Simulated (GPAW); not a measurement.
# WS (Pm-3m) in GPAW: a series of runs

Runs on WS. Level: PBEsol. Tasks: relaxation of cell and atoms.

Program: GPAW 26.7.0. These are calculated values, not measurements. Logs are shortened: lines on timing, memory, paths and dates and some standing lists are left out, and cuts for length are marked. The log counts tension as positive stress, the text compression.

**1. The crystal as given**

Symmetry: Pm-3m, No. 221, cubic system. Conventional cell: a = 3.008 Å, b = 3.008 Å, c = 3.008 Å, α = 90.00°, β = 90.00°, γ = 90.00°. W (site symmetry m-3m) is surrounded by 8 S at 2.60 Å. S (site symmetry m-3m) has 8 W at 2.60 Å as nearest neighbours.

The cell was built by a generator and needn't be a form met in nature.

**2. Relaxation of cell and atoms, PBEsol**

Input file run.py:

```python
from ase.filters import FrechetCellFilter
from ase.io import read, write
from ase.optimize import BFGS
from gpaw import GPAW, PW, setup_paths

setup_paths.insert(0, '.')

atoms = read('POSCAR')

calc = GPAW(mode=PW(600),
            xc='PBEsol',
            kpts={'size': (9, 9, 9), 'gamma': True},
            occupations={'name': 'fermi-dirac', 'width': 0.05},
            nbands=20,
            convergence={'density': 1e-05, 'forces': 0.0001},
            maxiter=150,
            txt='gpaw.txt')
atoms.calc = calc
opt = BFGS(FrechetCellFilter(atoms), trajectory='relax.traj', logfile='-')
done = opt.run(fmax=0.02, steps=60)
calc.write('gs.gpw')
write('result.traj', atoms)
print('Converged:', done)
print('Cell:', atoms.cell.cellpar().round(4))
print('Volume:', round(atoms.get_volume(), 4))
print(atoms.get_scaled_positions().round(5))
```

Input file POSCAR:

```
WS
1.0
    3.0078900000      0.0000000000      0.0000000000
    0.0000000000      3.0078900000      0.0000000000
    0.0000000000      0.0000000000      3.0078900000
W S
1 1
Direct
    0.5000000000      0.5000000000      0.5000000000
    0.0000000000      0.0000000000      0.0000000000
```

Potentials or basis: PAW data sets generated in the run's folder for this functional, pw.

The run is started by

```bash
$ gpaw-setup -f PBEsol S W
$ OMP_NUM_THREADS=1 python run.py
```

gpaw.txt:

```text
__  _  _
 | _ |_)|_||  |
 |__||  | ||/\| - 26.7.0

Input parameters:
  mode=PW(ecut=600.0),
  convergence={'density': 1e-05, 'forces': 0.0001},
  kpts=MonkhorstPack(size=(9, 9, 9), gamma=True),
  maxiter=150,
  nbands=20,
  occupations=Occupations(name='fermi-dirac', width=0.05),
  xc=XC(name='PBEsol')

Diagonalizing LCAO Hamiltonian
Converting LCAO to pw mode
   .------.
  /|      |
 * |      |
 | | W    |
 | .------.
 |/      /
 S------*

Atoms  # Å, Bohr magnetons
|   | symbol |        x |        y |        z |    initial magnetic moments |
|---|--------|----------|----------|----------|-----------------------------|
| 0 |      W | 1.503945 | 1.503945 | 1.503945 | ( 0.0000,  0.0000,  0.0000) |
| 1 |      S | 0.000000 | 0.000000 | 0.000000 | ( 0.0000,  0.0000,  0.0000) |

Unit cell  # Å
| periodic |        x |        y |        z |  lengths |    angles |
|----------|----------|----------|----------|----------|-----------|
|      yes | 3.007890 | 0.000000 | 0.000000 | 3.007890 | 90.000000 |
|      yes | 0.000000 | 3.007890 | 0.000000 | 3.007890 | 90.000000 |
|      yes | 0.000000 | 0.000000 | 3.007890 | 3.007890 | 90.000000 |

Number of symmetries: 48
Symmetry operations  # r_c * U_cc + t_c -> r_c
|    | kind |            matrix            |
|----|------|------------------------------|
|  0 |  E   |  1, 0, 0,  0, 1, 0,  0, 0, 1 |
|  1 |  σ   |  1, 0, 0,  0, 1, 0,  0, 0,-1 |
|  2 |  σ   |  1, 0, 0,  0, 0, 1,  0, 1, 0 |
|  3 |  C4  |  1, 0, 0,  0, 0, 1,  0,-1, 0 |
|  4 |  C4  |  1, 0, 0,  0, 0,-1,  0, 1, 0 |
|  5 |  σ   |  1, 0, 0,  0, 0,-1,  0,-1, 0 |
|  6 |  σ   |  1, 0, 0,  0,-1, 0,  0, 0, 1 |
|  7 |  C2  |  1, 0, 0,  0,-1, 0,  0, 0,-1 |
|  8 |  σ   |  0, 1, 0,  1, 0, 0,  0, 0, 1 |
|  9 |  C2  |  0, 1, 0,  1, 0, 0,  0, 0,-1 |
| 10 |  C3  |  0, 1, 0,  0, 0, 1,  1, 0, 0 |
| 11 |  S6  |  0, 1, 0,  0, 0, 1, -1, 0, 0 |
| 12 |  S6  |  0, 1, 0,  0, 0,-1,  1, 0, 0 |
| 13 |  C3  |  0, 1, 0,  0, 0,-1, -1, 0, 0 |
[... 168 lines left out ...]
SCF iterations
|iter     | |      energy | eigst |  dens |force |
|---------|-|-------------|-------|-------|------|
|iter:   1| |  -16.739959 | +0.36 |       |      |
|iter:   2| |  -16.753807 | -1.81 | -1.40 |      |
|iter:   3| |  -16.723363 | -2.47 | -1.44 |      |
|iter:   4| |  -16.726132 | -3.58 | -1.92 |      |
|iter:   5| |  -16.725554c| -3.97 | -2.26 |      |
|iter:   6| |  -16.725579c| -4.99 | -2.66 |      |
|iter:   7| |  -16.725579c| -7.49c| -4.13 |      |
|iter:   8| |  -16.725579c| -8.41c| -4.51 |      |
|iter:   9| |  -16.725579c|-10.05c| -5.90c|      |
|iter:  10| |  -16.725579c|-10.55c| -6.35c|-25.01c|

Converged in 10 steps
Energy contributions relative to reference atoms: (reference = -449482.970504)

Energy contributions:
  Kinetic:           2.605195
  Coulomb:          -1.035867
  Zero:              0.014649
  External:          0.000000
  Xc:              -18.303146
  Entropy:          -0.012818
  Spinorbit:         0.000000
  ----------------------------
  Free energy:     -16.731988
  Extrapolated:    -16.725579
[... 23 lines left out ...]
|         16 |        31.182 |     0.000 |
|         17 |        31.182 |     0.000 |
|        ... |               |           |
|         19 |        32.360 |     0.000 |

No gap
No difference between direct/indirect transitions

Stress tensor  # eV/Ang^3
|         x |         y |        z |
|-----------|-----------|----------|
|  0.049070 | -0.000000 | 0.000000 |
| -0.000000 |  0.049070 | 0.000000 |
|  0.000000 |  0.000000 | 0.049070 |

Forces  # eV/Ang
|        x |        y |       z |
|----------|----------|---------|
| -0.00000 | -0.00000 | 0.00000 |  # W    0
|  0.00000 |  0.00000 | 0.00000 |  # S    1

Interpolating wave functions to new cell

            W

       S

Atoms  # Å, Bohr magnetons
|   | symbol |        x |        y |        z |    initial magnetic moments |
|---|--------|----------|----------|----------|-----------------------------|
| 0 |      W | 1.496789 | 1.496789 | 1.496789 | ( 0.0000,  0.0000,  0.0000) |
| 1 |      S | 0.000000 | 0.000000 | 0.000000 | ( 0.0000,  0.0000,  0.0000) |

Unit cell  # Å
| periodic |        x |        y |        z |  lengths |    angles |
|----------|----------|----------|----------|----------|-----------|
|      yes | 2.993579 | 0.000000 | 0.000000 | 2.993579 | 90.000000 |
|      yes | 0.000000 | 2.993579 | 0.000000 | 2.993579 | 90.000000 |
|      yes | 0.000000 | 0.000000 | 2.993579 | 2.993579 | 90.000000 |

Number of symmetries: 48
Symmetry operations  # r_c * U_cc + t_c -> r_c
|    | kind |            matrix            |
|----|------|------------------------------|
|  0 |  E   |  1, 0, 0,  0, 1, 0,  0, 0, 1 |
|  1 |  σ   |  1, 0, 0,  0, 1, 0,  0, 0,-1 |
|  2 |  σ   |  1, 0, 0,  0, 0, 1,  0, 1, 0 |
|  3 |  C4  |  1, 0, 0,  0, 0, 1,  0,-1, 0 |
|  4 |  C4  |  1, 0, 0,  0, 0,-1,  0, 1, 0 |
|  5 |  σ   |  1, 0, 0,  0, 0,-1,  0,-1, 0 |
|  6 |  σ   |  1, 0, 0,  0,-1, 0,  0, 0, 1 |
|  7 |  C2  |  1, 0, 0,  0,-1, 0,  0, 0,-1 |
|  8 |  σ   |  0, 1, 0,  1, 0, 0,  0, 0, 1 |
|  9 |  C2  |  0, 1, 0,  1, 0, 0,  0, 0,-1 |
| 10 |  C3  |  0, 1, 0,  0, 0, 1,  1, 0, 0 |
| 11 |  S6  |  0, 1, 0,  0, 0, 1, -1, 0, 0 |
| 12 |  S6  |  0, 1, 0,  0, 0,-1,  1, 0, 0 |
| 13 |  C3  |  0, 1, 0,  0, 0,-1, -1, 0, 0 |
[... 168 lines left out ...]
SCF iterations
|iter     | |      energy | eigst |  dens |force |
|---------|-|-------------|-------|-------|------|
|iter:   1| |  -16.747301 | -1.87 |       |      |
|iter:   2| |  -16.746093 | -4.70 | -2.11 |      |
|iter:   3| |  -16.740109c| -3.65 | -2.14 |      |
|iter:   4| |  -16.740095c| -5.03 | -2.99 |      |
|iter:   5| |  -16.740125c| -6.09 | -3.54 |      |
|iter:   6| |  -16.740117c| -6.88 | -3.79 |      |
|iter:   7| |  -16.740117c| -7.82c| -4.64 |      |
|iter:   8| |  -16.740117c| -8.17c| -4.99 |      |
|iter:   9| |  -16.740117c| -9.47c| -6.43c|      |
|iter:  10| |  -16.740117c|-10.37c| -6.93c|-24.32c|

Converged in 10 steps
Energy contributions relative to reference atoms: (reference = -449482.970504)

Energy contributions:
  Kinetic:           5.175120
  Coulomb:          -3.107926
  Zero:              0.011057
  External:          0.000000
  Xc:              -18.811830
  Entropy:          -0.013079
  Spinorbit:         0.000000
  ----------------------------
  Free energy:     -16.746656
  Extrapolated:    -16.740117
[... 23 lines left out ...]
|         16 |        31.549 |     0.000 |
|         17 |        31.549 |     0.000 |
|        ... |               |           |
|         19 |        32.672 |     0.000 |

No gap
No difference between direct/indirect transitions

Stress tensor  # eV/Ang^3
|         x |         y |        z |
|-----------|-----------|----------|
|  0.027632 | -0.000000 | 0.000000 |
| -0.000000 |  0.027632 | 0.000000 |
|  0.000000 |  0.000000 | 0.027632 |

Forces  # eV/Ang
|        x |        y |        z |
|----------|----------|----------|
|  0.00000 |  0.00000 |  0.00000 |  # W    0
| -0.00000 | -0.00000 | -0.00000 |  # S    1

Interpolating wave functions to new cell

           W

       S

Atoms  # Å, Bohr magnetons
|   | symbol |         x |        y |        z |    initial magnetic moments |
|---|--------|-----------|----------|----------|-----------------------------|
| 0 |      W |  1.487909 | 1.487909 | 1.487909 | ( 0.0000,  0.0000,  0.0000) |
| 1 |      S | -0.000000 | 0.000000 | 0.000000 | ( 0.0000,  0.0000,  0.0000) |

Unit cell  # Å
| periodic |        x |        y |         z |  lengths |    angles |
|----------|----------|----------|-----------|----------|-----------|
|      yes | 2.975817 | 0.000000 | -0.000000 | 2.975817 | 90.000000 |
|      yes | 0.000000 | 2.975817 | -0.000000 | 2.975817 | 90.000000 |
|      yes | 0.000000 | 0.000000 |  2.975817 | 2.975817 | 90.000000 |

Number of symmetries: 48
Symmetry operations  # r_c * U_cc + t_c -> r_c
|    | kind |            matrix            |
|----|------|------------------------------|
|  0 |  E   |  1, 0, 0,  0, 1, 0,  0, 0, 1 |
|  1 |  σ   |  1, 0, 0,  0, 1, 0,  0, 0,-1 |
|  2 |  σ   |  1, 0, 0,  0, 0, 1,  0, 1, 0 |
|  3 |  C4  |  1, 0, 0,  0, 0, 1,  0,-1, 0 |
|  4 |  C4  |  1, 0, 0,  0, 0,-1,  0, 1, 0 |
|  5 |  σ   |  1, 0, 0,  0, 0,-1,  0,-1, 0 |
|  6 |  σ   |  1, 0, 0,  0,-1, 0,  0, 0, 1 |
|  7 |  C2  |  1, 0, 0,  0,-1, 0,  0, 0,-1 |
|  8 |  σ   |  0, 1, 0,  1, 0, 0,  0, 0, 1 |
|  9 |  C2  |  0, 1, 0,  1, 0, 0,  0, 0,-1 |
| 10 |  C3  |  0, 1, 0,  0, 0, 1,  1, 0, 0 |
| 11 |  S6  |  0, 1, 0,  0, 0, 1, -1, 0, 0 |
| 12 |  S6  |  0, 1, 0,  0, 0,-1,  1, 0, 0 |
| 13 |  C3  |  0, 1, 0,  0, 0,-1, -1, 0, 0 |
[... 168 lines left out ...]
SCF iterations
|iter     | |      energy | eigst |  dens |force |
|---------|-|-------------|-------|-------|------|
|iter:   1| |  -16.757020 | -1.68 |       |      |
|iter:   2| |  -16.755190 | -4.53 | -2.02 |      |
|iter:   3| |  -16.746063 | -3.48 | -2.05 |      |
|iter:   4| |  -16.746047c| -4.86 | -2.89 |      |
|iter:   5| |  -16.746091c| -5.89 | -3.45 |      |
|iter:   6| |  -16.746083c| -6.93 | -3.81 |      |
|iter:   7| |  -16.746083c| -7.75c| -4.57 |      |
|iter:   8| |  -16.746083c| -8.11c| -4.95 |      |
|iter:   9| |  -16.746083c| -9.46c| -6.45c|      |
|iter:  10| |  -16.746083c|-10.34c| -6.85c|-25.07c|

Converged in 10 steps
Energy contributions relative to reference atoms: (reference = -449482.970504)

Energy contributions:
  Kinetic:           8.522379
  Coulomb:          -5.807152
  Zero:              0.006206
  External:          0.000000
  Xc:              -19.460822
  Entropy:          -0.013387
  Spinorbit:         0.000000
  ----------------------------
  Free energy:     -16.752776
  Extrapolated:    -16.746083
[... 23 lines left out ...]
|         16 |        32.014 |     0.000 |
|         17 |        32.014 |     0.000 |
|        ... |               |           |
|         19 |        33.085 |     0.000 |

No gap
No difference between direct/indirect transitions

Stress tensor  # eV/Ang^3
|         x |         y |         z |
|-----------|-----------|-----------|
| -0.001242 |  0.000000 |  0.000000 |
|  0.000000 | -0.001242 |  0.000000 |
|  0.000000 |  0.000000 | -0.001242 |

Forces  # eV/Ang
|        x |        y |       z |
|----------|----------|---------|
| -0.00000 |  0.00000 | 0.00000 |  # W    0
| -0.00000 | -0.00000 | 0.00000 |  # S    1

# Writing to gs.gpw (mode='')
```

It took 42 s on 1 thread of Arm Neoverse V1, shared host; peak memory 0.17 GiB.

What came out:

```yaml
Free_energy: -16.7528 eV
Relaxed_volume: 13.18 Å³/atom
Relaxed_cell: a = 2.976 Å, b = 2.976 Å, c = 2.976 Å, α = 90.00°, β = 90.00°, γ = 90.00°
Space_group_after_relaxing_to_0.05_Å: Pm-3m (No. 221)
Energy_gained_by_relaxing: 10.3 meV/atom
Ionic_steps: 3
Pressure_after_relaxing: 0.2 GPa
Band_gap_on_the_k_mesh: none (metal or under the smearing width)
```

The path:
| step | energy change (eV) | largest force (eV/Å) | pressure (GPa) | volume (Å³) |
| --- | --- | --- | --- | --- |
| 1 | 0.0000 | 0.0000 | -7.86 | 27.21 |
| 2 | -0.0145 | 0.0000 | -4.43 | 26.83 |
| 3 | -0.0205 | 0.0000 | 0.20 | 26.35 |

Final structure:
```
CELL_PARAMETERS angstrom
2.97582 0.00000 0.00000
0.00000 2.97582 0.00000
0.00000 0.00000 2.97582
ATOMIC_POSITIONS crystal
W 0.50000 0.50000 0.50000
S 0.00000 0.00000 0.00000
```

Caveat: the real-space grid changes only in steps as the cell moves. Spin-orbit coupling is left out, which matters for the levels of W.

**3. Relaxation of cell and atoms, PBEsol, target pressure 2 GPa, at which the enthalpy is minimised**

Edit run.py of step 2 so:

```diff
@@ -3,2 +3,3 @@
 from ase.optimize import BFGS
+from ase.units import GPa
 from gpaw import GPAW, PW, setup_paths
@@ -18,3 +19,3 @@
 atoms.calc = calc
-opt = BFGS(FrechetCellFilter(atoms), trajectory='relax.traj', logfile='-')
+opt = BFGS(FrechetCellFilter(atoms, scalar_pressure=2 * GPa), trajectory='relax.traj', logfile='-')
 done = opt.run(fmax=0.02, steps=60)
```

POSCAR is that of step 2.

Potentials or basis: PAW data sets generated in the run's folder for this functional, pw.

The run is started by

```bash
$ gpaw-setup -f PBEsol S W
$ OMP_NUM_THREADS=1 python run.py
```

It took 51 s on 1 thread of Arm Neoverse V1, shared host; peak memory 0.2 GiB.

The run converged. Its results:

```yaml
Free_energy: -16.7515 eV
Relaxed_volume: 13.09 Å³/atom
Relaxed_cell: a = 2.969 Å, b = 2.969 Å, c = 2.969 Å, α = 90.00°, β = 90.00°, γ = 90.00°
Space_group_after_relaxing_to_0.05_Å: Pm-3m (No. 221)
Energy_change_on_relaxing_the_enthalpy_is_what_falls: -9.6 meV/atom
Ionic_steps: 4
Pressure_after_relaxing: 2.0 GPa
Band_gap_on_the_k_mesh: none (metal or under the smearing width)
```

Step by step:
| step | energy change (eV) | largest force (eV/Å) | pressure (GPa) | volume (Å³) |
| --- | --- | --- | --- | --- |
| 1 | 0.0000 | 0.0000 | -7.86 | 27.21 |
| 2 | -0.0169 | 0.0000 | -3.52 | 26.73 |
| 3 | -0.0188 | 0.0000 | 2.31 | 26.15 |
| 4 | -0.0192 | 0.0000 | 1.99 | 26.18 |

Final structure:
```
CELL_PARAMETERS angstrom
2.96934 0.00000 0.00000
0.00000 2.96934 0.00000
0.00000 0.00000 2.96934
ATOMIC_POSITIONS crystal
W 0.50000 0.50000 0.50000
S 0.00000 0.00000 0.00000
```

Levels at points of the mesh, in eV from the Fermi level:
| k point | band 7 | band 8 | band 9 | band 10 | band 11 | band 12 | band 13 | band 14 |
| --- | --- | --- | --- | --- | --- | --- | --- | --- |
| (0.00, 0.00, 0.00) | -4.81 | -2.81 | -2.81 | -2.81 | 1.24 | 1.24 | 1.24 | 2.86 |

Caveat: the real-space grid changes only in steps as the cell moves. The run has no spin-orbit coupling, so splittings on W are missing.

(Continued in part 2 of 3.)
